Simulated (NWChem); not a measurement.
Species: 1,3-cyclohexadiene (C6H8); SMILES C1=CCCC=C1

```xyz
14

C     -0.0652    -1.4197    -0.1078
C     -0.1092    -0.7232    -1.2566
C      0.1092     0.7232    -1.2566
C      0.0652     1.4197    -0.1078
C     -0.2445     0.7236     1.1878
C      0.2445    -0.7236     1.1878
H     -0.1917    -2.5066    -0.1107
H     -0.2863    -1.2311    -2.2088
H      0.2863     1.2311    -2.2088
H      0.1917     2.5066    -0.1107
H     -1.3435     0.7460     1.3377
H      0.1833     1.2713     2.0418
H     -0.1833    -1.2713     2.0418
H      1.3435    -0.7460     1.3377
```
Atoms are numbered in this order, from 1.

Computed with NWChem. Pople sets run with spherical d functions. Structure relaxed at the PBE0/def2-SVP level.

Problem. Among these, which level gives the highest value of “highest occupied level (eV)”?
A) B3LYP/3-21G
B) B3LYP/STO-3G
C) B3LYP/def2-SVP
D) B3LYP/6-31+G*

Solution. B, B3LYP/STO-3G. Values: B3LYP/6-31+G* -5.87; B3LYP/def2-SVP -5.83; B3LYP/3-21G -5.63; B3LYP/STO-3G -4.05
